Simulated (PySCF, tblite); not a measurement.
# C7H10BBr: geometry, infrared bands and NMR shifts

What infrared bands and NMR shifts should C7H10BBr (`C=C(C)CCC#CBBr`) show?

Computed with tblite 0.8.0 and PySCF 2.14.0, with density-fitted response routines of our own, on a single molecule in the gas phase. Atoms count from 0, in the outputs and in this text.

### 1 Starting geometry

19 atoms, charge 0, multiplicity 1; geometry from: force field or distance geometry start.

Bonds of the start (Å): C0–C1 1.33, C1–C2 1.50, C1–C3 1.51, C3–C4 1.53, C4–C5 1.47, C5–C6 1.21, C6–B7 1.54, B7–Br8 1.99, C0–H9 1.08, C0–H10 1.09, C2–H11 1.11, C2–H12 1.13, C2–H13 1.10, C3–H14 1.12, C3–H15 1.12, C4–H16 1.11, C4–H17 1.11, B7–H18 1.18.

### 2 Relaxing the molecule with GFN2-xTB

Job settings and geometry (Å):

```
{"job": {"kind": "relax", "xc": "GFN2-xTB", "basis": "xTB"}, "charge": 0, "multiplicity": 1}
C     -1.815000    -0.755700    -1.521200
C     -1.392800    -0.179600    -0.396300
C     -1.419100     1.310600    -0.243900
C     -0.865600    -1.036900     0.736000
C      0.525700    -1.612300     0.445800
C      1.516900    -0.536800     0.325400
C      2.327300     0.358800     0.230100
B      3.342500     1.506400     0.114800
Br     2.696800     3.341100    -0.318500
H     -1.813000    -1.832700    -1.639300
H     -2.204500    -0.147300    -2.339200
H     -0.824200     1.778800    -1.048900
H     -2.481700     1.673100    -0.317200
H     -1.013400     1.639600     0.728400
H     -0.825600    -0.453400     1.693000
H     -1.572800    -1.884500     0.933800
H      0.510700    -2.190100    -0.503700
H      0.831000    -2.297600     1.260200
H      4.466900     1.327700     0.406300
```

Command:

```sh
> OMP_NUM_THREADS=1 python probes_run.py task.json out
```

The driver reads the jobs from task.json and runs them one after another.

**Question.** This job is followed by: GFN2-xTB harmonic vibrations, gas phase; GIAO PBE0/pcSseg-1 NMR shielding, non-relativistic, gas phase. What will the session give for the following? strongest single infrared mode (GFN2-xTB); zero-point energy (GFN2-xTB); 13C shifts against TMS (PBE0/pcSseg-1); 1H shifts against TMS (PBE0/pcSseg-1, means over atoms taken as alike); 11B shifts against BF3·OEt2 (PBE0/pcSseg-1); 79Br shifts against HBr (PBE0/pcSseg-1).

As calculated:

```
                                                              quantity                                             value
                             strongest single infrared mode (GFN2-xTB)                             2291 cm⁻¹, 368 km/mol
                                          zero-point energy (GFN2-xTB)                                     92.7 kcal/mol
                                13C shifts against TMS (PBE0/pcSseg-1)  157.2, 148.1, 118.2, 100.6, 37.8, 30.4, 28.6 ppm
1H shifts against TMS (PBE0/pcSseg-1, means over atoms taken as alike)            6.61, 5.40, 5.10, 2.86, 2.34, 2.19 ppm
                           11B shifts against BF3·OEt2 (PBE0/pcSseg-1)                                          57.5 ppm
                               79Br shifts against HBr (PBE0/pcSseg-1)                                           616 ppm
```

What this shows: The optimisation took 131 steps and gained 0.321 eV; among the close pairs (by a distance rule), B7–Br8 changed most, from 1.993 to 1.877 Å. All 51 modes are real, so the xTB geometry is a minimum. The strongest single mode, at 2291 cm⁻¹, moves mainly C5 and C6. GFN2-xTB is a fitted tight-binding method: band positions and strengths are rough. Its intensities can rank the bands wrongly. The most deshielded carbon is C1 (fully substituted alkene carbon), at 157.2 ppm: an sp2 carbon of a C=C bond. At PBE0/pcSseg-1: The widest tensor belongs to Br8: span 1659 ppm, with a paramagnetic part of -1120 ppm. Spin-orbit coupling is left out, which matters for shieldings and couplings at and beside the heavy atoms.

Wall-clock, with 19 atoms in the input: PBE0/pcSseg-1 NMR shielding in PySCF, 55 s, on one thread of Arm Neoverse V1. Time covers all that its run computed. The hosts were shared with other jobs.
